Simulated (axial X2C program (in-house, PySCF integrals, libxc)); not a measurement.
**RgS⁺: properties at the nuclei**

Aim: properties at the nuclei of RgS⁺, with spin–orbit coupling in the Hamiltonian from the start.

The runs use an in-house X2C program for linear molecules on PySCF integrals; two-component X2C with atomic mean-field terms, Rg dyall-cv3z, S dyall-av3z.

All values are calculated.

## 1. The job

task.json

```json
{
 "zs": [
  111,
  16
 ],
 "q": 1,
 "bas": [
  "dyall-cv3z",
  "dyall-av3z"
 ],
 "r0": 2.1,
 "levels": [
  "PBE0",
  "HF",
  "r2SCAN",
  "PBE",
  "BHandHLYP"
 ],
 "nst": 3
}
```

Keys: zs atomic numbers; q charge; bas basis sets; r0 starting distance in Å; levels methods (HF also brings MP2); nst determinants followed.

Launch:

```console
$ python soeom_b.py task.json out
```

Nuclei are Gaussian, cores are contracted, and the Gaunt term is on.

## 2. Expectation values, lowest determinant

R = 2.063 Å. State: Ω = 0 (closed shell).

Output of the PBE0 run:

```text
two-component X2C + atomic mean field  PBE0
basis functions 276  fitting functions 1258  grid points 5080
iter        total energy     max residual
   1     -46492.874785299     5.37e+01
   2     -46501.030374312     8.60e-02
   3     -46500.904874086     1.64e-01
   4     -46501.114574596     2.63e-02
   5     -46501.125297845     1.36e-02
   6     -46501.130818350     1.11e-03
   7     -46501.130832111     1.09e-03
   8     -46501.130860535     1.44e-04
   9     -46501.130861658     2.72e-05
  10     -46501.130861776     1.51e-05
  11     -46501.130861798     2.27e-06
  12     -46501.130861799     6.37e-07
converged
one-electron -63324.29934849  Coulomb 17161.59025581  exact exchange -179.43906288  xc functional -554.12702456  nuclear repulsion 455.55924702  atomic mean-field constant -60.41492869
```

The highest occupied spinor is 52% S p, 22% Rg d, 12% Rg p.

```
    level  qzz Rg (a.u.)  qzz S (a.u.)
     PBE0           9.91          0.73
       HF          -1.53         -0.04
   r2SCAN          11.23          0.83
      PBE          12.35          0.84
BHandHLYP           6.96          0.57
```

Eeff is the effective electric field on the electron dipole moment in this Ω state and Ws the scalar–pseudoscalar constant (defined with the proton number Z and per Ω); A∥ is the parallel hyperfine constant, which follows by multiplying with the nuclear g factor gI = μI/(I μN); qzz is the electric field gradient, eQq0 = 234.96 MHz × Q/barn × qzz. The operators were transformed with the bare-nucleus X2C matrices.

## 3. Expectation values, a higher determinant

R = 2.063 Å. State: Ω = 1 (excess of +ω over −ω: ω = -1/2, ω = 3/2), 0.02 eV above the lowest in the PBE0 search for states (made at or near this distance, with looser thresholds).

Output of the PBE0 run:

```text
two-component X2C + atomic mean field  PBE0
basis functions 276  fitting functions 1258  grid points 5080
iter        total energy     max residual
   1     -46492.878151338     5.42e+01
   2     -46501.031346314     8.52e-02
   3     -46500.918415497     1.60e-01
   4     -46501.120423225     1.94e-02
   5     -46501.125413708     1.14e-02
   6     -46501.128908889     8.38e-04
   7     -46501.128924393     7.98e-04
   8     -46501.128938039     1.43e-04
   9     -46501.128939227     3.29e-05
  10     -46501.128939325     1.29e-05
  11     -46501.128939339     3.05e-06
  12     -46501.128939340     1.25e-06
converged
one-electron -63326.45226664  Coulomb 17163.80825497  exact exchange -179.46046201  xc functional -554.16878398  nuclear repulsion 455.55924702  atomic mean-field constant -60.41492869
```

The highest occupied spinor is 49% Rg d, 38% S p, 4% Rg f.

```
    level  Eeff magnitude (GV/cm)  Ws magnitude Rg (kHz)  A∥/gI Rg (MHz)  qzz Rg (a.u.)  A∥/gI S (MHz)  qzz S (a.u.)
     PBE0                     267                    640           -3970          14.28           -144          0.80
       HF                     720                   1760           -5520           1.63          -91.3         -0.23
   r2SCAN                    89.6                    201           -1970          15.67          -91.1          0.96
      PBE                     224                    537           -4420          17.30           -142          1.04
BHandHLYP                     359                    868           -3890          10.81           -124          0.60
```

## 4. Expectation values, a higher determinant

R = 2.063 Å. State: Ω = 2 (excess of +ω over −ω: ω = 1/2, ω = 3/2), 0.66 eV above the lowest in the PBE0 search for states (made at or near this distance, with looser thresholds).

Output of the PBE0 run:

```text
two-component X2C + atomic mean field  PBE0
basis functions 276  fitting functions 1258  grid points 5080
iter        total energy     max residual
   1     -46492.847177361     5.39e+01
   2     -46501.005700801     8.57e-02
   3     -46500.878152339     1.62e-01
   4     -46501.088926315     2.60e-02
   5     -46501.101308530     1.19e-02
   6     -46501.105232220     1.05e-03
   7     -46501.105244439     1.12e-03
   8     -46501.105271327     1.40e-04
   9     -46501.105273013     4.15e-05
  10     -46501.105273430     1.89e-05
  11     -46501.105273508     9.34e-06
  12     -46501.105273523     3.86e-06
  13     -46501.105273526     2.28e-06
  14     -46501.105273527     1.36e-06
converged
one-electron -63325.23384147  Coulomb 17162.56828621  exact exchange -179.44549631  xc functional -554.13854028  nuclear repulsion 455.55924702  atomic mean-field constant -60.41492869
```

The highest occupied spinor is 49% S p, 37% Rg d, 5% Rg f.

```
    level  Eeff magnitude (GV/cm)  Ws magnitude Rg (kHz)  A∥/gI Rg (MHz)  qzz Rg (a.u.)  A∥/gI S (MHz)  qzz S (a.u.)
     PBE0                     480                    588            4200          13.21            309          0.87
       HF                    1020                   1260            6770          -1.22            295          0.75
   r2SCAN                     398                    486            4400          14.54            291          1.01
      PBE                     399                    490            4310          16.11            285          1.07
BHandHLYP                     558                    685            4140           9.41            335          0.68
```

## 5. Results

| quantity | value |
| --- | --- |
| lowest determinant | Ω = 0 (closed shell) |
| qzz Rg (a.u.), PBE0 | 9.91 |
| qzz S (a.u.), PBE0 | 0.73 |
| higher determinant | Ω = 1 (excess of +ω over −ω: ω = -1/2, ω = 3/2) |
| Eeff magnitude (GV/cm), PBE0, higher determinant | 267 |
| Ws magnitude Rg (kHz), PBE0, higher determinant | 640 |
| A∥/gI Rg (MHz), PBE0, higher determinant | -3970 |
| qzz Rg (a.u.), PBE0, higher determinant | 14.28 |
| higher determinant | Ω = 2 (excess of +ω over −ω: ω = 1/2, ω = 3/2) |
| Eeff magnitude (GV/cm), PBE0, higher determinant | 480 |
| Ws magnitude Rg (kHz), PBE0, higher determinant | 588 |
| A∥/gI Rg (MHz), PBE0, higher determinant | 4200 |
| qzz Rg (a.u.), PBE0, higher determinant | 13.21 |

**Reading.** The expectation values come from single determinants, which for open shells can mix terms of unlike spin or miss the lowest Ω, so a determinant need not be a state. Eeff is the effective electric field on the electron dipole moment in this Ω state and Ws the scalar–pseudoscalar constant (defined with the proton number Z and per Ω); A∥ is the parallel hyperfine constant, which follows by multiplying with the nuclear g factor gI = μI/(I μN); qzz is the electric field gradient, eQq0 = 234.96 MHz × Q/barn × qzz. The operators were transformed with the bare-nucleus X2C matrices. A second determinant lies within 0.1 eV of the first, so their order is not settled at this level.

Timing: 3 timed runs behind this (inputs of 2 atoms) took 9.2 to 18 s of wall time each, on one thread of Arm Neoverse N1. The hosts were shared, so the times are rough.
